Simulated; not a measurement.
# C2H3O2Si radical: two torsions

How does the energy of C₂H₃O₂Si, SMILES [C]#C[SiH](O)O, spin multiplicity 2 change over two coordinates at once? A grid of runs gives the map.

The runs use an electronic-structure code; UKS PBE-D4/def2-SVP.

## 1. Starting geometry

SMILES `[C]#C[SiH](O)O`, 8 atoms, charge 0, spin multiplicity 2.

Atoms are counted from 1 here; the program's logs count them from 0.

Bond lengths: C1–C2 1.244 Å, C2–Si3 1.852 Å, Si3–O4 1.667 Å, Si3–O5 1.671 Å, Si3–H6 1.489 Å, O4–H7 0.974 Å, O5–H8 0.973 Å. Angles: C1–C2–Si3 167.6°, C2–Si3–O4 110.3°, C2–Si3–O5 107.3°, C2–Si3–H6 110.7°, O4–Si3–O5 111.6°, O4–Si3–H6 104.6°, O5–Si3–H6 112.4°, Si3–O4–H7 115.8°, Si3–O5–H8 114.5°.

Geometry (Å):

```
C     1.1461   -1.8645    1.5937
C     0.6845   -0.8485    1.0430
Si   -0.3027    0.4183    0.1214
O     0.7068    1.5608   -0.5518
O    -1.1817   -0.3908   -1.0472
H    -1.1715    1.1880    1.0537
H     1.3063    1.2395   -1.2491
H    -1.0956   -1.3599   -1.0192
```

This geometry comes from a loose relaxation at PBE in a small basis, which is not shown.

## 3. Plan of the scan

- dihedral C2–Si3–O5–H8: 10 values from −180 to 144 °, periodic
- dihedral C2–Si3–O4–H7: 10 values from −180 to 144 °, periodic

Nothing else is relaxed (all other coordinates rigid). Energies count from the relaxed molecule at the same level. Points are written as (first, second).

(The set-up runs are not shown.)

## 4. Grid point (144°, 72°)

input.yaml reads:

```yaml
crystal:
  periodic: [false, false, false]
  atoms:
    - { symbol: C, position_ang: [1.143746, -1.867677, 1.581088] }
    - { symbol: C, position_ang: [0.685602, -0.842189, 1.043395] }
    - { symbol: Si, position_ang: [-0.308413, 0.421561, 0.123878] }
    - { symbol: O, position_ang: [0.706023, 1.55751, -0.554958] }
    - { symbol: O, position_ang: [-1.201514, -0.394578, -1.02863] }
    - { symbol: H, position_ang: [-1.175006, 1.197524, 1.051272] }
    - { symbol: H, position_ang: [1.232876, 1.256868, -1.317115] }
    - { symbol: H, position_ang: [-2.089413, -0.026527, -1.182744] }
magnetization:
  spin_polarized: true
  initial_magnetization: 1
basis:
  gaussian: { orbitals: def2-SVP }
hamiltonian:
  xc: pbe
  dispersion: d4
output:
  forces: true
```

The run is started by

```
$ dft run input.yaml --threads 1 --pin off --max-ram 2560MiB --backend cpu --events-out ev --progress --plain --runs-dir out
```

The session goes on with these runs: all other points of the grid.

What does the calculation give? Wanted: lowest point; largest force on an atom; dipole moment.

**Answer**, as computed:

```
                                            quantity                                                                    value
                                        lowest point                                                 (0°, 36°), 0.56 kcal/mol
highest computed point (blank points may lie higher)                            (−144°, 144°), 5.62 kcal/mol above the lowest
                     largest force on an atom (eV/Å)   0.16 at (108°, 72°) to 0.56 at (108°, −180°); 0.19 at the lowest point
                                   dipole moment (D)  0.65 at (108°, 36°) to 3.30 at (−180°, −144°); 1.68 at the lowest point
                             time for the whole task                                          19 min on 1 thread, shared host
```

**Reading.** The lowest computed point is at (0°, 36°), 0.56 kcal/mol from the relaxed molecule at the same level. The smooth surface has its minimum beside a grid point that was not computed. The highest computed point, (−144°, 144°), lies 5.62 kcal/mol above the lowest.

Hardware used for the timed run behind this: one thread of Arm Neoverse V1. The machine was shared, and the program was a development build.
